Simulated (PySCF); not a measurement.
# C4H8N2O: runs on many settings

Aim: see how C4H8N2O (`[H]/N=C(/C)CNC=O`) answers to the choice of functional, basis, grid and SCF options.

The runs use PySCF 2.14.0, with density-fitted response routines of our own; the level of theory stands in each step. All values are computed, except where a source is named. Atoms count from 0, in the outputs and in this text.

**1. The starting structure**

15 atoms, charge 0, multiplicity 1; geometry from: GFN2-xTB.

Bonds of the start (Å): C0–C1 1.49, C1–N2 1.25, C1–C3 1.52, C3–N4 1.44, N4–C5 1.35, C5–O6 1.20, C0–H7 1.09, C0–H8 1.09, C0–H9 1.09, N2–H10 1.02, C3–H11 1.10, C3–H12 1.10, N4–H13 1.01, C5–H14 1.11.

**2. Nuclear shieldings: PBE0/pcSseg-1**

What the job is given:

```
{"job": {"kind": "nmr", "xc": "PBE0", "basis": "pcSseg-1"}, "charge": 0, "multiplicity": 1}
C     -2.280481    -0.368775    -0.182348
C     -0.947695     0.042636     0.353336
N     -0.859538     0.461969     1.532493
C      0.204326    -0.100894    -0.628629
N      1.391989     0.603827    -0.205251
C      2.524951    -0.042848     0.132513
O      2.680302    -1.236008     0.088060
H     -2.579163     0.295864    -0.991479
H     -3.020659    -0.323002     0.610060
H     -2.226958    -1.380946    -0.577567
H      0.079708     0.708105     1.840904
H     -0.108630     0.242267    -1.620401
H      0.480321    -1.158841    -0.696219
H      1.338880     1.607769    -0.132588
H      3.318233     0.656866     0.455204
```

Level: GIAO PBE0/pcSseg-1 NMR shielding, non-relativistic, gas phase.

Command:

```console
$ OMP_NUM_THREADS=1 python probes_run.py task.json out
```

The driver reads the jobs from task.json and runs them one after another.

Standard output:

```text
coarse grid: 12520 points
cycle   1  E = -341.3201925041  dE =  1.107e+00  |g| = 8.963e-01  |ddm| = 3.413e+00
cycle   2  E = -340.7133284635  dE =  6.069e-01  |g| = 1.939e+00  |ddm| = 2.682e+00
cycle   3  E = -341.4793259418  dE = -7.660e-01  |g| = 2.014e-01  |ddm| = 2.033e+00
cycle   4  E = -341.4859889732  dE = -6.663e-03  |g| = 1.102e-01  |ddm| = 2.446e-01
cycle   5  E = -341.4881263497  dE = -2.137e-03  |g| = 3.686e-02  |ddm| = 9.171e-02
cycle   6  E = -341.4884239998  dE = -2.977e-04  |g| = 8.531e-03  |ddm| = 3.464e-02
cycle   7  E = -341.4884377973  dE = -1.380e-05  |g| = 3.316e-03  |ddm| = 7.945e-03
cycle   8  E = -341.4884399914  dE = -2.194e-06  |g| = 6.753e-04  |ddm| = 2.593e-03
final grid: 121000 points
cycle   9  E = -341.5357824834  dE = -2.324e-05  |g| = 1.214e-02  |ddm| = 2.526e-02
cycle  10  E = -341.5357150474  dE =  6.744e-05  |g| = 2.248e-02  |ddm| = 2.363e-02
cycle  11  E = -341.5358108894  dE = -9.584e-05  |g| = 2.703e-03  |ddm| = 1.645e-02
cycle  12  E = -341.5358124629  dE = -1.574e-06  |g| = 1.586e-04  |ddm| = 2.323e-03
cycle  13  E = -341.5358124664  dE = -3.576e-09  |g| = 1.162e-04  |ddm| = 2.818e-04
cycle  14  E = -341.5358124691  dE = -2.665e-09  |g| = 3.829e-05  |ddm| = 1.359e-04
cycle  15  E = -341.5358124694  dE = -2.792e-10  |g| = 1.560e-05  |ddm| = 4.096e-05
converged SCF energy = -341.5358124694

GIAO shielding tensors (ppm)
atom      isotropic    diamagn.    paramagn.     s11        s22        s33       span
  0 C      159.832     249.281     -89.449    141.892    147.431    190.172     48.280
  1 C        9.740     255.330    -245.590    -99.637      0.600    128.256    227.894
  2 N      -65.435     325.746    -391.181   -381.520    -73.023    258.236    639.757
  3 C      142.152     251.632    -109.480    111.494    141.517    173.446     61.952
  4 N      134.818     329.487    -194.669     33.344    158.492    212.619    179.275
  5 C       26.110     243.876    -217.766    -70.481     53.574     95.236    165.716
  6 O      -77.791     401.693    -479.485   -386.182   -199.783    352.591    738.773
  7 H       29.791      29.355       0.435     26.513     28.567     34.292      7.780
  8 H       29.285      28.566       0.719     25.474     27.479     34.901      9.427
  9 H       29.716      29.549       0.167     26.082     29.041     34.026      7.943
 10 H       20.752      36.613     -15.861     11.907     22.785     27.563     15.656
 11 H       28.581      32.289      -3.708     22.510     29.534     33.700     11.190
 12 H       26.607      32.228      -5.621     21.731     28.385     29.705      7.974
 13 H       27.352      35.170      -7.818     23.148     27.403     31.504      8.356
 14 H       23.329      25.799      -2.470     19.705     22.974     27.308      7.603
```

It took 12 s on 1 thread of AMD EPYC 9R45, shared host; peak memory 0.72 GiB.

Shifts follow as δ = σ(reference) − σ, with reference shieldings (ppm) from runs at the same level and on the same kind of geometry: 1H TMS 31.72, 13C TMS 186.9, 15N NH3 267.7, 17O H2O 336.1. The references are single molecules in the gas phase, so shifts against H2O, NH3, PH3, H3PO4 or CFCl3 are not on the usual liquid scales and can be off by tens of ppm. Atoms listed in one row are averaged.

```csv
atoms,environment,σ (ppm),δ (ppm)
C1,"carbon bonded to 2 C, N",9.7,177.2
C5,"carbon bonded to N, O, H",26.1,160.8
C3,"carbon bonded to C, N, 2 H",142.2,44.8
C0,"carbon bonded to C, 3 H",159.8,27.1
H10,hydrogen on a nitrogen bonded to C,20.75,10.97
H14,"hydrogen on a carbon bonded to N, O",23.33,8.39
H13,hydrogen on a nitrogen bonded to 2 C,27.35,4.37
"H11, H12","hydrogen on a carbon bonded to C, N",27.59,4.12
"H7, H8, H9",hydrogen on a carbon bonded to C,29.60,2.12
N2,"nitrogen bonded to C, H",-65.4,333.2
N4,"nitrogen bonded to 2 C, H",134.8,132.9
O6,oxygen bonded to C,-77.8,413.9
```

The run also stored atomic charges by several schemes (e):

```csv
atoms,Mulliken,IAO,Hirshfeld,ESP fit
C0,-0.20,-0.45,-0.12,-0.59
C1,-0.14,0.19,0.10,0.62
N2,-0.32,-0.45,-0.24,-0.80
C3,0.07,-0.21,-0.02,0.04
N4,-0.51,-0.34,-0.10,-0.47
C5,0.40,0.31,0.13,0.42
O6,-0.43,-0.48,-0.28,-0.49
```

Mayer bond orders: C0–C1 1.00, C1–N2 2.13, C1–C3 0.93, C3–N4 0.91, N4–C5 1.17, C5–O6 1.91.

**3. Excited states and response: PBE0/def2-SVPD**

The job, as its differences from that of step 2:

```diff
@@ -1,2 +1,2 @@
-{"job": {"kind": "nmr", "xc": "PBE0", "basis": "pcSseg-1"}, "charge": 0, "multiplicity": 1}
+{"job": {"kind": "uv", "xc": "PBE0", "basis": "def2-SVPD", "nstates": 6, "ntriplets": 2}, "charge": 0, "multiplicity": 1}
 C     -2.280481    -0.368775    -0.182348
```

Level: TDDFT PBE0/def2-SVPD, vertical, gas phase, core orbitals frozen in the response.

Standard output:

```text
coarse grid: 12520 points
cycle   1  E = -341.1391092589  dE =  1.041e+00  |g| = 8.597e-01  |ddm| = 6.201e+00
cycle   2  E = -340.5158885701  dE =  6.232e-01  |g| = 1.927e+00  |ddm| = 5.334e+00
cycle   3  E = -341.2938259422  dE = -7.779e-01  |g| = 1.866e-01  |ddm| = 3.832e+00
cycle   4  E = -341.2993397189  dE = -5.514e-03  |g| = 1.100e-01  |ddm| = 7.836e-01
cycle   5  E = -341.3016058104  dE = -2.266e-03  |g| = 3.542e-02  |ddm| = 3.275e-01
cycle   6  E = -341.3018922550  dE = -2.864e-04  |g| = 7.340e-03  |ddm| = 8.201e-02
cycle   7  E = -341.3019027237  dE = -1.047e-05  |g| = 3.027e-03  |ddm| = 1.731e-02
cycle   8  E = -341.3019046225  dE = -1.899e-06  |g| = 6.153e-04  |ddm| = 5.711e-03
final grid: 121000 points
cycle   9  E = -341.3481974396  dE = -2.778e-05  |g| = 1.137e-02  |ddm| = 1.500e-01
cycle  10  E = -341.3481354220  dE =  6.202e-05  |g| = 2.106e-02  |ddm| = 5.288e-02
cycle  11  E = -341.3482236484  dE = -8.823e-05  |g| = 2.594e-03  |ddm| = 2.644e-02
cycle  12  E = -341.3482251785  dE = -1.530e-06  |g| = 1.505e-04  |ddm| = 5.981e-03
cycle  13  E = -341.3482251815  dE = -3.030e-09  |g| = 1.196e-04  |ddm| = 8.852e-04
cycle  14  E = -341.3482251845  dE = -3.026e-09  |g| = 3.971e-05  |ddm| = 4.178e-04
cycle  15  E = -341.3482251849  dE = -3.131e-10  |g| = 1.536e-05  |ddm| = 1.328e-04
converged SCF energy = -341.3482251849

Static polarisability (au): isotropic 67.991, principal 56.541 66.305 81.127

Singlet excitations
state   eV       nm        f      main configurations
  1   5.4421    227.8   0.00278   H->L 0.95
  2   5.8206    213.0   0.00106   H-1->L+1 0.66, H-1->L+2 0.30
  3   6.6967    185.1   0.00546   H->L+1 0.56, H->L+2 0.36
  4   6.7548    183.5   0.00424   H-2->L 0.92
  5   6.7938    182.5   0.00869   H-1->L 0.56, H->L+2 0.25, H->L+1 0.14
  6   6.8597    180.7   0.03772   H-1->L 0.39, H->L+2 0.29, H->L+1 0.24

Triplet excitations (Tamm-Dancoff, eV): 4.6104 5.2523
```

Run time: 17 s. Hardware: 1 thread of AMD EPYC 9R45, shared host; peak memory 0.85 GiB.

Frontier orbitals and where they lie:

```csv
orbital,eV,atoms
HOMO−3,-9.03,"N2 44 %, C1 26 %, C0 8 %"
HOMO−2,-8.11,"N4 39 %, O6 27 %, N2 12 %"
HOMO−1,-7.87,"O6 67 %, C5 14 %, H14 8 %"
HOMO,-7.54,"N2 53 %, C1 12 %, C3 10 %"
LUMO,-0.10,"C1 35 %, N2 34 %, C3 6 %"
LUMO+1,0.26,"C5 30 %, O6 19 %, N4 13 %"
LUMO+2,0.33,"C5 24 %, H13 17 %, N4 12 %"
```

With each of the 6 states as a Gaussian band of 0.4 eV half-width at 1/e, the curve within the window shown has maxima at 225 nm (ε 130), 181 nm (ε 2,200) L/(mol cm). Beyond the last state computed it falls off for lack of states. The curve at chosen wavelengths:

nm, ε (L/mol/cm) and a bar:
```
      173       1142 ################
      176       1706 #######################
      180       2192 ##############################
      183       2187 ##############################
      186       1886 ##########################
      189       1428 ###################
      193        824 ###########
      196        488 #######
      199        272 ####
      203        130 ##
      206         91 #
      209         84 #
      212         91 #
      216        109 #
      219        121 #
      222        130 ##
      225        133 ##
      229        127 ##
      232        116 #
      235        101 #
      239         78 #
      242         61 #
      245         46 
      248         33 
      252         20 
      255         14
```

Further results of this job:

```csv
property,computed
dipole moment (D),3.63
polarisability (Å³),10.08
HOMO–LUMO gap (eV),7.43
−ε(HOMO) (eV),7.54
```

**4. Shielding tensors: BLYP/pcSseg-1**

The job, as its differences from that of step 3:

```diff
@@ -1,2 +1,2 @@
-{"job": {"kind": "uv", "xc": "PBE0", "basis": "def2-SVPD", "nstates": 6, "ntriplets": 2}, "charge": 0, "multiplicity": 1}
+{"job": {"kind": "nmr", "xc": "BLYP", "basis": "pcSseg-1", "pop": false, "gauge": [10, 10, 10], "scf": {"level_shift": 0.9, "max_cycle": 80}}, "charge": 0, "multiplicity": 1}
 C     -2.280481    -0.368775    -0.182348
```

With the program's defaults for keys left out, this is: common gauge origin BLYP/pcSseg-1 NMR shielding, non-relativistic, gas phase.

Standard output:

```text
final grid: 121000 points
cycle   1  E = -341.4230269822  dE =  1.124e+00  |g| = 1.285e+00  |ddm| = 3.313e+00
cycle   2  E = -341.7256792172  dE = -3.027e-01  |g| = 7.360e-01  |ddm| = 1.151e+00
cycle   3  E = -341.7893394735  dE = -6.366e-02  |g| = 3.712e-01  |ddm| = 4.060e-01
cycle   4  E = -341.8099495419  dE = -2.061e-02  |g| = 1.756e-01  |ddm| = 1.757e-01
cycle   5  E = -341.8150816834  dE = -5.132e-03  |g| = 7.276e-02  |ddm| = 9.860e-02
cycle   6  E = -341.8161891265  dE = -1.107e-03  |g| = 3.190e-02  |ddm| = 5.822e-02
cycle   7  E = -341.8164684965  dE = -2.794e-04  |g| = 1.712e-02  |ddm| = 3.660e-02
cycle   8  E = -341.8165653046  dE = -9.681e-05  |g| = 1.018e-02  |ddm| = 2.438e-02
cycle   9  E = -341.8166070931  dE = -4.179e-05  |g| = 6.163e-03  |ddm| = 1.680e-02
cycle  10  E = -341.8166263561  dE = -1.926e-05  |g| = 3.931e-03  |ddm| = 1.191e-02
cycle  11  E = -341.8166357889  dE = -9.433e-06  |g| = 2.784e-03  |ddm| = 8.468e-03
cycle  12  E = -341.8166407366  dE = -4.948e-06  |g| = 2.127e-03  |ddm| = 6.057e-03
cycle  13  E = -341.8166435317  dE = -2.795e-06  |g| = 1.589e-03  |ddm| = 4.454e-03
cycle  14  E = -341.8166450446  dE = -1.513e-06  |g| = 1.292e-03  |ddm| = 3.326e-03
cycle  15  E = -341.8166459462  dE = -9.017e-07  |g| = 1.024e-03  |ddm| = 2.466e-03
cycle  16  E = -341.8166464780  dE = -5.318e-07  |g| = 8.124e-04  |ddm| = 1.837e-03
cycle  17  E = -341.8166467927  dE = -3.146e-07  |g| = 6.508e-04  |ddm| = 1.385e-03
cycle  18  E = -341.8166469844  dE = -1.917e-07  |g| = 5.138e-04  |ddm| = 1.050e-03
cycle  19  E = -341.8166470996  dE = -1.151e-07  |g| = 4.093e-04  |ddm| = 8.032e-04
cycle  20  E = -341.8166471692  dE = -6.965e-08  |g| = 3.277e-04  |ddm| = 6.160e-04
cycle  21  E = -341.8166472114  dE = -4.217e-08  |g| = 2.665e-04  |ddm| = 4.732e-04
cycle  22  E = -341.8166472378  dE = -2.642e-08  |g| = 2.140e-04  |ddm| = 3.639e-04
cycle  23  E = -341.8166472546  dE = -1.681e-08  |g| = 1.646e-04  |ddm| = 2.814e-04
cycle  24  E = -341.8166472648  dE = -1.022e-08  |g| = 1.304e-04  |ddm| = 2.195e-04
cycle  25  E = -341.8166472712  dE = -6.368e-09  |g| = 1.021e-04  |ddm| = 1.702e-04
cycle  26  E = -341.8166472750  dE = -3.840e-09  |g| = 8.270e-05  |ddm| = 1.327e-04
cycle  27  E = -341.8166472774  dE = -2.403e-09  |g| = 6.686e-05  |ddm| = 1.037e-04
cycle  28  E = -341.8166472790  dE = -1.530e-09  |g| = 5.346e-05  |ddm| = 8.126e-05
cycle  29  E = -341.8166472799  dE = -9.753e-10  |g| = 4.193e-05  |ddm| = 6.377e-05
cycle  30  E = -341.8166472806  dE = -6.091e-10  |g| = 3.300e-05  |ddm| = 5.022e-05
cycle  31  E = -341.8166472809  dE = -3.848e-10  |g| = 2.606e-05  |ddm| = 3.944e-05
level shift removed, Fock matrix diagonalised once more
converged SCF energy = -341.8166472809

GIAO shielding tensors (ppm)
atom      isotropic    diamagn.    paramagn.     s11        s22        s33       span
  0 C        3.787    -356.281     360.068   -131.373    -53.799    196.533    327.905
  1 C      -40.004     156.524    -196.528   -164.243     -8.318     52.549    216.792
  2 N      153.402     990.049    -836.647   -412.384    328.423    544.167    956.552
  3 C       11.391    -123.114     134.505   -119.805    -42.855    196.833    316.638
  4 N      282.948     871.738    -588.790    -74.510    355.826    567.527    642.037
  5 C      233.795    1170.227    -936.431    -47.402    339.177    409.610    457.012
  6 O      -97.877     150.843    -248.720   -541.314    -47.780    295.464    836.778
  7 H      -94.190    -617.534     523.344   -231.648   -177.888    126.966    358.613
  8 H      -52.254    -374.457     322.204   -229.474    -77.992    150.705    380.180
  9 H     -179.692   -1178.720     999.028   -312.547   -288.182     61.653    374.200
 10 H      288.978    1560.819   -1271.841     31.860    391.669    443.404    411.544
 11 H     -111.771    -762.908     651.137   -260.140   -210.634    135.461    395.601
 12 H     -136.474    -878.482     742.008   -309.706   -195.779     96.064    405.771
 13 H      214.560    1175.014    -960.454    -46.672    300.313    390.038    436.709
 14 H      261.420    1353.790   -1092.370     22.022    358.102    404.135    382.113
```

Wall time 29 s (1 thread of AMD EPYC 9R45, shared host); peak memory 0.53 GiB.

A normal end doesn't make this result sound: a common gauge origin replaces GIAOs, so the shieldings depend on where the origin lies. Its shieldings differ from those of step 2 (PBE0/pcSseg-1) by up to 268 ppm (H10).

(Part 1 of 2 ends here.)
